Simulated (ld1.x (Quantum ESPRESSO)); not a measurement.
# Erbium: generating and testing a PAW potential

Aim: build the potential from the settings below, then test how well it stands in for the atom: other configurations, scattering, ghost states and the plane-wave cutoff that it needs.

The numbers are computed with ld1.x (Quantum ESPRESSO) 7.5 (PBE, scalar-relativistic, spin-unpolarised reference atom).

## Step 1: Starting point

Typed settings, in words:

```json
{
  "element": "erbium (Er, Z = 68)",
  "type": "PAW",
  "frozen core": "[Kr] 4d10",
  "valence charge": "22",
  "reference configuration": "4f12 5s2 5p6 5d0 6s1.75 6p0.25",
  "partial waves": "5s (bound): rcut 1.60, rcutus 2.20 bohr; 6s (bound): rcut 1.60, rcutus 2.20 bohr; 5p (bound): rcut 2.10, rcutus 2.45 bohr; 6p (bound): rcut 2.10, rcutus 2.45 bohr; 5d (bound, empty): rcut 2.00, rcutus 2.75 bohr; 5d channel at 2.1 Ry: rcut 2.00, rcutus 2.75 bohr; 4f (bound): rcut 0.85, rcutus 1.20 bohr; 4f channel at 0.25 Ry: rcut 0.85, rcutus 1.20 bohr",
  "local potential": "all-electron potential smoothed inside 1.25 bohr (lloc = -1)",
  "core correction": "Bessel-smoothed model core inside 0.70 bohr",
  "augmentation charge": "BG, radius 0.75 bohr"
}
```

## Step 2: Generating the potential

Contents of Er.in:

```
 &input
   title='Er', zed=68., rel=1, dft='PBE', iswitch=3,
   config='[Xe] 4f12 5d0 6s1.75 6p0.25',
   nld=4, rlderiv=3.00, eminld=-6.0, emaxld=5.0, deld=0.02
 /
 &inputp
   pseudotype=3, lpaw=.true., tm=.true., lloc=-1, rcloc=1.25,
   nlcc=.true., new_core_ps=.true., rcore=0.70,
   which_augfun='BG', rmatch_augfun=0.75,
   file_pseudopw='Er.UPF', file_wfcaegen='ae.wfc', file_wfcncgen='nc.wfc', file_beta='beta', file_chi='chi', file_wfcusgen='us.wfc'
 /
8
5S  1  0   2.00   0.00  1.60  2.20  0.0
6S  2  0   1.75   0.00  1.60  2.20  0.0
5P  2  1   6.00   0.00  2.10  2.45  0.0
6P  3  1   0.25   0.00  2.10  2.45  0.0
5D  3  2   0.00   0.00  2.00  2.75  0.0
5D  3  2   0.00   2.10  2.00  2.75  0.0
4F  4  3  12.00   0.00  0.85  1.20  0.0
4F  4  3   0.00   0.25  0.85  1.20  0.0
 &test
   configts(1)='4f12 5s2 5p6 5d0 6s1.75 6p0.25'
 /
```

Run with:

```sh
ld1.x < Er.in > Er.out
```

What the program wrote to Er.out (without the banner and most projector matrices):

```text
     Program LD1 v.7.5
     --------------------------- All-electron run ----------------------------

     Er
     scalar relativistic calculation

     atomic number is 68.00
     dft =PBE   lsd =0 sic =0 latt =0  beta=0.20 tr2=1.0E-14
     Exchange-correlation= PBE
                           (   1   4   3   4   0   0   0)
     mesh =1267 r(mesh) = 100.03222 a.u. xmin = -7.00 dx = 0.01250
     1 Ry =  13.60569312 eV, c = 137.03599908

     n l     nl                  e(Ry)          e(Ha)          e(eV)
     1 0     1S 1( 2.00)     -4217.1680     -2108.5840    -57377.4942
     2 0     2S 1( 2.00)      -708.4842      -354.2421     -9639.4190
     2 1     2P 1( 6.00)      -626.5705      -313.2852     -8524.9257
     3 0     3S 1( 2.00)      -158.7655       -79.3828     -2160.1149
     3 1     3P 1( 6.00)      -133.8528       -66.9264     -1821.1595
     4 0     4S 1( 2.00)       -31.3393       -15.6697      -426.3933
     4 1     4P 1( 6.00)       -23.1481       -11.5741      -314.9463
     3 2     3D 1(10.00)      -102.6933       -51.3467     -1397.2138
     5 0     5S 1( 2.00)        -3.8416        -1.9208       -52.2672
     5 1     5P 1( 6.00)        -1.9688        -0.9844       -26.7871
     4 2     4D 1(10.00)       -12.1816        -6.0908      -165.7396
     4 3     4F 1(12.00)        -0.2594        -0.1297        -3.5290
     5 2     5D 1( 0.00)        -0.0876        -0.0438        -1.1918
     6 0     6S 1( 1.75)        -0.2985        -0.1493        -4.0616
     6 1     6P 1( 0.25)        -0.0968        -0.0484        -1.3164

     final scf error:  8.1E-15 reached in  38 iterations

     Etot =  -26172.695754 Ry,  -13086.347877 Ha, -356097.666632 eV

     Ekin =   28379.535861 Ry,   14189.767931 Ha,  386123.255898 eV
     Encl =  -64235.670767 Ry,  -32117.835384 Ha, -873970.824011 eV
     Eh   =   10238.677550 Ry,    5119.338775 Ha,  139304.304728 eV
     Exc  =    -555.238398 Ry,    -277.619199 Ha,   -7554.403248 eV

     normalization and overlap integrals

     s(1S/1S) =  1.000000  <r> =   0.0204  <r2> =    0.0006  r(max) =   0.0128
     s(2S/2S) =  1.000000  <r> =   0.0865  <r2> =    0.0088  r(max) =   0.0728
     s(2P/2P) =  1.000000  <r> =   0.0767  <r2> =    0.0072  r(max) =   0.0596
     s(3S/3S) =  1.000000  <r> =   0.2253  <r2> =    0.0580  r(max) =   0.2081
     s(3P/3P) =  1.000000  <r> =   0.2245  <r2> =    0.0584  r(max) =   0.2030
     s(4S/4S) =  1.000000  <r> =   0.5081  <r2> =    0.2915  r(max) =   0.4750
     s(4P/4P) =  1.000000  <r> =   0.5391  <r2> =    0.3307  r(max) =   0.4931
     s(3D/3D) =  1.000000  <r> =   0.2038  <r2> =    0.0487  r(max) =   0.1662
     s(5S/5S) =  1.000000  <r> =   1.2531  <r2> =    1.7704  r(max) =   1.1113
     s(5P/5P) =  1.000000  <r> =   1.4963  <r2> =    2.5571  r(max) =   1.2751
     s(4D/4D) =  1.000000  <r> =   0.5838  <r2> =    0.3958  r(max) =   0.5120
     s(4F/4F) =  1.000000  <r> =   0.8317  <r2> =    0.9727  r(max) =   0.5120
     s(5D/5D) =  1.000000  <r> =   3.5604  <r2> =   16.6529  r(max) =   2.0761
     s(6S/6S) =  1.000000  <r> =   3.9904  <r2> =   18.1865  r(max) =   3.3384
     s(6P/6P) =  1.000000  <r> =   5.8516  <r2> =   39.7698  r(max) =   4.6786

     ------------------------ End of All-electron run ------------------------

     --------------------- Generating PAW atomic setup --------------------

      Generating local potential from pseudized AE potential:
      Matching radius rcloc =   1.2500

      Local pseudo, rcloc= 1.259 Estimated cut-off energy=    15.71 Ry

      Computing core charge for nlcc:

       r > 0.71 : true rho core
      Core charge pseudized with two Bessel functions
      Integrated core pseudo-charge :  27.21
      Wfc-us  5S rcutus= 2.183  Estimated cut-off energy=    11.78 Ry
      Wfc-us  6S rcutus= 2.183  Estimated cut-off energy=    23.94 Ry
      Wfc-us  5P rcutus= 2.473  Estimated cut-off energy=    14.01 Ry
      Wfc-us  6P rcutus= 2.473  Estimated cut-off energy=    26.06 Ry
      Wfc-us  5D rcutus= 2.733  Estimated cut-off energy=    15.05 Ry
      Wfc-us  5D rcutus= 2.733  Estimated cut-off energy=    28.51 Ry
      Wfc-us  4F rcutus= 1.198  Estimated cut-off energy=   110.43 Ry
      Wfc-us  4F rcutus= 1.198  Estimated cut-off energy=   116.33 Ry

     Required augmentation: BG   radius:    0.750000
     Message from routine us2paw:
     WARNING: using Bloechl style augmentation functions is not a good idea, as analytical overlap are not implemented in pwscf: use BESSEL or GAUSS instead.
     Message from routine us2paw:
     WARNING: using Bloechl style augmentation functions is not a good idea, as analytical overlap are not implemented in pwscf: use BESSEL or GAUSS instead.
     Message from routine us2paw:
     WARNING: using Bloechl style augmentation functions is not a good idea, as analytical overlap are not implemented in pwscf: use BESSEL or GAUSS instead.
     Message from routine us2paw:
     WARNING: using Bloechl style augmentation functions is not a good idea, as analytical overlap are not implemented in pwscf: use BESSEL or GAUSS instead.
     [... 1 repeated line left out ...]
     WARNING: using Bloechl style augmentation functions is not a good idea, as analytical overlap are not implemented in pwscf: use BESSEL or GAUSS instead.
     [... 1 repeated line left out ...]
     WARNING: using Bloechl style augmentation functions is not a good idea, as analytical overlap are not implemented in pwscf: use BESSEL or GAUSS instead.
     [... 1 repeated line left out ...]
     WARNING: using Bloechl style augmentation functions is not a good idea, as analytical overlap are not implemented in pwscf: use BESSEL or GAUSS instead.
     [... 1 repeated line left out ...]
     WARNING: using Bloechl style augmentation functions is not a good idea, as analytical overlap are not implemented in pwscf: use BESSEL or GAUSS instead.
     [... 1 repeated line left out ...]
     WARNING: using Bloechl style augmentation functions is not a good idea, as analytical overlap are not implemented in pwscf: use BESSEL or GAUSS instead.
     [... 1 repeated line left out ...]
     WARNING: using Bloechl style augmentation functions is not a good idea, as analytical overlap are not implemented in pwscf: use BESSEL or GAUSS instead.
     [... 1 repeated line left out ...]
     WARNING: using Bloechl style augmentation functions is not a good idea, as analytical overlap are not implemented in pwscf: use BESSEL or GAUSS instead.
     [... 1 repeated line left out ...]
     WARNING: using Bloechl style augmentation functions is not a good idea, as analytical overlap are not implemented in pwscf: use BESSEL or GAUSS instead.
     [... 1 repeated line left out ...]
     WARNING: using Bloechl style augmentation functions is not a good idea, as analytical overlap are not implemented in pwscf: use BESSEL or GAUSS instead.
     [... 1 repeated line left out ...]
     WARNING: using Bloechl style augmentation functions is not a good idea, as analytical overlap are not implemented in pwscf: use BESSEL or GAUSS instead.
     [... 1 repeated line left out ...]
     WARNING: using Bloechl style augmentation functions is not a good idea, as analytical overlap are not implemented in pwscf: use BESSEL or GAUSS instead.
     [... 1 repeated line left out ...]
     WARNING: using Bloechl style augmentation functions is not a good idea, as analytical overlap are not implemented in pwscf: use BESSEL or GAUSS instead.
     [... 1 repeated line left out ...]
     WARNING: using Bloechl style augmentation functions is not a good idea, as analytical overlap are not implemented in pwscf: use BESSEL or GAUSS instead.
     [... 1 repeated line left out ...]
     WARNING: using Bloechl style augmentation functions is not a good idea, as analytical overlap are not implemented in pwscf: use BESSEL or GAUSS instead.
     [... 1 repeated line left out ...]
     WARNING: using Bloechl style augmentation functions is not a good idea, as analytical overlap are not implemented in pwscf: use BESSEL or GAUSS instead.
     [... 1 repeated line left out ...]
     WARNING: using Bloechl style augmentation functions is not a good idea, as analytical overlap are not implemented in pwscf: use BESSEL or GAUSS instead.
     [... 1 repeated line left out ...]
     WARNING: using Bloechl style augmentation functions is not a good idea, as analytical overlap are not implemented in pwscf: use BESSEL or GAUSS instead.
     [... 1 repeated line left out ...]
     WARNING: using Bloechl style augmentation functions is not a good idea, as analytical overlap are not implemented in pwscf: use BESSEL or GAUSS instead.
     [... 1 repeated line left out ...]
     WARNING: using Bloechl style augmentation functions is not a good idea, as analytical overlap are not implemented in pwscf: use BESSEL or GAUSS instead.
     [... 1 repeated line left out ...]
     WARNING: using Bloechl style augmentation functions is not a good idea, as analytical overlap are not implemented in pwscf: use BESSEL or GAUSS instead.
     [... 1 repeated line left out ...]
     WARNING: using Bloechl style augmentation functions is not a good idea, as analytical overlap are not implemented in pwscf: use BESSEL or GAUSS instead.
     [... 1 repeated line left out ...]
     WARNING: using Bloechl style augmentation functions is not a good idea, as analytical overlap are not implemented in pwscf: use BESSEL or GAUSS instead.
     [... 1 repeated line left out ...]
     WARNING: using Bloechl style augmentation functions is not a good idea, as analytical overlap are not implemented in pwscf: use BESSEL or GAUSS instead.
     [... 1 repeated line left out ...]
     WARNING: using Bloechl style augmentation functions is not a good idea, as analytical overlap are not implemented in pwscf: use BESSEL or GAUSS instead.
     [... 1 repeated line left out ...]
     WARNING: using Bloechl style augmentation functions is not a good idea, as analytical overlap are not implemented in pwscf: use BESSEL or GAUSS instead.
     [... 1 repeated line left out ...]
     WARNING: using Bloechl style augmentation functions is not a good idea, as analytical overlap are not implemented in pwscf: use BESSEL or GAUSS instead.
     Gaussians generated with zeta:    60.062500

     Estimated PAW energy = -885.988765 Ryd

     The PAW screened D coefficients
    10.51460     6.95979     0.00000     0.00000     0.00000     0.00000
     0.00000     0.00000
     6.95979     4.06167     0.00000     0.00000     0.00000     0.00000
     0.00000     0.00000
     0.00000     0.00000     0.85861     1.25509     0.00000     0.00000
     0.00000     0.00000
     0.00000     0.00000     1.25509     0.72532     0.00000     0.00000
     0.00000     0.00000
     0.00000     0.00000     0.00000     0.00000     0.07485     0.44295
     0.00000     0.00000
     0.00000     0.00000     0.00000     0.00000     0.44295     0.43501
     0.00000     0.00000
     0.00000     0.00000     0.00000     0.00000     0.00000     0.00000
    -2.96506    -1.57064
     0.00000     0.00000     0.00000     0.00000     0.00000     0.00000
    -1.57064    -0.82601

     The PAW descreened D coefficients (US)
   -17.09881   -22.83951     0.00000     0.00000     0.00000     0.00000
     0.00000     0.00000
   -22.83951   -15.21875     0.00000     0.00000     0.00000     0.00000
     0.00000     0.00000
     0.00000     0.00000    21.36005    -9.73618     0.00000     0.00000
     0.00000     0.00000
     0.00000     0.00000    -9.73618    -8.48365     0.00000     0.00000
     0.00000     0.00000
     0.00000     0.00000     0.00000     0.00000     5.23472    -6.77348
     0.00000     0.00000
     0.00000     0.00000     0.00000     0.00000    -6.77348   -31.64475
     0.00000     0.00000
     0.00000     0.00000     0.00000     0.00000     0.00000     0.00000
    41.53262    23.96442
     0.00000     0.00000     0.00000     0.00000     0.00000     0.00000
    23.96442    13.82880

     ------------------- End of pseudopotential generation -------------------

     [... the all-electron block is printed once more ...]


     Computing logarithmic derivative in   3.00195
     Computing logarithmic derivative in   3.00195
     Computing the partial wave expansion
     R is outside the sphere for l=    0 j= 0.00
     R is outside the sphere for l=    0 j= 0.00
     R is outside the sphere for l=    1 j= 0.00
     R is outside the sphere for l=    1 j= 0.00
     R is outside the sphere for l=    2 j= 0.00
     R is outside the sphere for l=    2 j= 0.00
     R is outside the sphere for l=    3 j= 0.00
     R is outside the sphere for l=    3 j= 0.00

     ---------------------- Testing the pseudopotential ----------------------

     Er
     scalar relativistic calculation

     atomic number is 68.00   valence charge is 22.00
     dft = SLA  PW   PBX  PBC   lsd =0 sic =0 latt =0  beta=0.20 tr2=1.0E-14
     mesh =1267 r(mesh) = 100.03222 xmin = -7.00 dx = 0.01250

     n l     nl             e AE (Ry)        e PS (Ry)    De AE-PS (Ry)
     4 3     4F   1(12.00)       -0.25938       -0.25962        0.00025
     1 0     5S   1( 2.00)       -3.84157       -3.84173        0.00016
     2 1     5P   1( 6.00)       -1.96882       -1.96898        0.00016
     3 2     5D   1( 0.00)       -0.08759       -0.08767        0.00008
     2 0     6S   1( 1.75)       -0.29852       -0.29857        0.00005
     3 1     6P   1( 0.25)       -0.09675       -0.09679        0.00004

     eps = 1.7E-15  iter = 20

     Etot =  -26172.695754 Ry,  -13086.347877 Ha, -356097.666632 eV
     Etotps =  -885.988757 Ry,    -442.994378 Ha,  -12054.491137 eV

     Ekin =     716.155335 Ry,     358.077668 Ha,    9743.789721 eV
     Encl =   -1419.533578 Ry,    -709.766789 Ha,  -19313.738247 eV
     Ehrt =     372.627489 Ry,     186.313744 Ha,    5069.855262 eV
     Ecxc =    -555.238003 Ry,    -277.619001 Ha,   -7554.397874 eV
     (Ecc =    -111.990838 Ry,     -55.995419 Ha,   -1523.712977 eV)

     ---------------------- End of pseudopotential test ----------------------
```

Run time: 1.7 s. Hardware: 1 thread of Neoverse-V2, shared host. This counts the later configuration tests of the new file too.

All-electron and pseudo partial waves u(r) = r·R(r), from the program's wave files:

```tsv
r (bohr)	6p AE	6p PS
0.138	-0.0585	-0.0179
0.275	0.0194	-0.0677
0.413	0.0979	-0.1408
0.550	0.0546	-0.2226
0.688	-0.0331	-0.2995
0.825	-0.1091	-0.3570
0.963	-0.1563	-0.3865
1.100	-0.1740	-0.3835
1.238	-0.1681	-0.3497
1.375	-0.1452	-0.2919
1.513	-0.1108	-0.2186
1.650	-0.0700	-0.1406
1.788	-0.0255	-0.0651
1.925	0.0198	0.0016
2.062	0.0644	0.0584
2.200	0.1078	0.1067
2.338	0.1489	0.1489
2.475	0.1871	0.1871
2.613	0.2228	0.2228
2.750	0.2553	0.2553
2.888	0.2852	0.2852
3.025	0.3122	0.3122
3.162	0.3365	0.3365
3.300	0.3583	0.3583
3.438	0.3776	0.3776
3.575	0.3942	0.3942
```

## Step 3: Configuration tests

Contents of Er.test.in:

```
 &input
   title='Er', zed=68., rel=1, dft='PBE', iswitch=2,
   config='[Xe] 4f12 5d0 6s1.75 6p0.25'
 /
 &test
   file_pseudo='Er.UPF', nconf=8,
   configts(1)='4f12 5s2 5p6 5d0 6s1.75 6p0.25',
   configts(2)='4f12 5s2 5p6 5d0 6s2 6p0',
   configts(3)='4f12 5s2 5p6 5d0 6s1 6p0',
   configts(4)='4f12 5s2 5p6 5d0 6s0 6p0',
   configts(5)='4f11 5s2 5p6 5d1 6s2 6p0',
   configts(6)='4f11 5s2 5p6 5d0 6s0 6p0',
   configts(7)='4f11 5s2 5p6 5d0 6s2 6p0',
   configts(8)='4f12 5s2 5p6 5d0 6s0 6p1'
 /
```

Run with:

```sh
ld1.x < Er.test.in > Er.test.out
```

Er.test.out, the pseudopotential blocks:

```text
     ---------------------- Testing the pseudopotential ----------------------

     Er
     scalar relativistic calculation

     atomic number is 68.00   valence charge is 22.00
     dft =SLA  PW   PBX  PBC   lsd =0 sic =0 latt =0  beta=0.20 tr2=1.0E-14
     mesh =1267 r(mesh) = 100.03222 xmin = -7.00 dx = 0.01250

     n l     nl             e AE (Ry)        e PS (Ry)    De AE-PS (Ry)
     4 3     4F   1(12.00)       -0.25938       -0.25962        0.00025
     1 0     5S   1( 2.00)       -3.84157       -3.84173        0.00016
     2 1     5P   1( 6.00)       -1.96882       -1.96898        0.00016
     3 2     5D   1( 0.00)       -0.08759       -0.08767        0.00008
     2 0     6S   1( 1.75)       -0.29852       -0.29857        0.00005
     3 1     6P   1( 0.25)       -0.09675       -0.09679        0.00004

     eps = 3.8E-18  iter = 20

     Etot =  -26172.695754 Ry,  -13086.347877 Ha, -356097.666632 eV
     Etotps =  -885.988757 Ry,    -442.994378 Ha,  -12054.491137 eV

     Ekin =     716.155335 Ry,     358.077668 Ha,    9743.789720 eV
     Encl =   -1419.533578 Ry,    -709.766789 Ha,  -19313.738245 eV
     Ehrt =     372.627489 Ry,     186.313744 Ha,    5069.855262 eV
     Ecxc =    -555.238003 Ry,    -277.619001 Ha,   -7554.397874 eV
     (Ecc =    -111.990838 Ry,     -55.995419 Ha,   -1523.712977 eV)

     ---------------------- End of pseudopotential test ----------------------
```

7 tests gave no usable energy difference (4f12 5s2 5p6 5d0 6s2 6p0; 4f12 5s2 5p6 5d0 6s1 6p0; 4f12 5s2 5p6 5d0 6s0 6p0; 4f11 5s2 5p6 5d1 6s2 6p0; others); the test run stopped with "negative norm?".

## Step 4: Does it scatter like the atom?

Taken from the files of the generation run. The phase is arctan(r·u′/u) with u = r·R, unwrapped, with energies in Ry. A pole is an energy at which the radial function vanishes at the test radius. The pseudo phase is shifted by a multiple of π to meet the all-electron one at the reference energy. Levels narrower than the energy grid can be missing from the poles. Left out: s, p, d, where the overlap operator is not positive , so their phases aren't trusted. The last column is the largest difference on the grid between −1 and +1 Ry.

```tsv
channel	radius (bohr)	reference (Ry)	poles AE	poles PS	window around the reference with phases within 0.05 rad (Ry)	largest difference near zero (rad)
f	3.00	-0.26	-0.24, 3.39	-0.24, 3.39	the whole range	0.015
```

Phases (rad) along the scan:

```tsv
E (Ry)	f AE	f PS
-6.00	1.442	1.442
-5.48	1.437	1.437
-4.96	1.431	1.431
-4.44	1.424	1.424
-3.92	1.416	1.416
-3.40	1.407	1.407
-2.88	1.395	1.395
-2.36	1.381	1.381
-1.84	1.363	1.363
-1.32	1.338	1.338
-0.80	1.298	1.298
-0.28	0.372	0.357
0.24	-1.924	-1.924
0.76	-2.094	-2.094
1.28	-2.598	-2.599
1.80	-3.906	-3.907
2.32	-4.441	-4.441
2.84	-4.615	-4.615
3.36	-4.708	-4.709
3.88	-4.779	-4.780
4.40	-4.855	-4.856
4.92	-4.974	-4.976
```

## Step 5: Plane-wave convergence, by spherical Bessel functions

A separate test, outside the generator: the pseudo-atom's Hamiltonian at the reference potential is diagonalised in spherical Bessel functions j_l(qr) that vanish at 20 bohr, with q² up to the cutoff.

No cutoffs are read. The overlap operator is not positive in s, p, d (lowest eigenvalue -0.692), so the test is not defined there. The ghost test is not conclusive.

## Step 6: What came out

| quantity | value |
| --- | --- |
| cutoffs | not determined |
| bound ghosts | not determined |
| configuration tests | no usable energy difference |
| largest phase difference near zero energy, channels read | 0.015 rad |
| lowest eigenvalue of the overlap (Bessel basis) | -0.692 (d) |

The overlap operator is not positive definite in s, p, d, so a plane-wave run would break down once the basis is large enough. The test run broke off, so later configurations gave nothing; no test gave an energy difference. No cutoffs are read. Ghosts could not be judged. Near zero energy the phases of the channels with partial waves that could be evaluated agree within 0.015 rad.
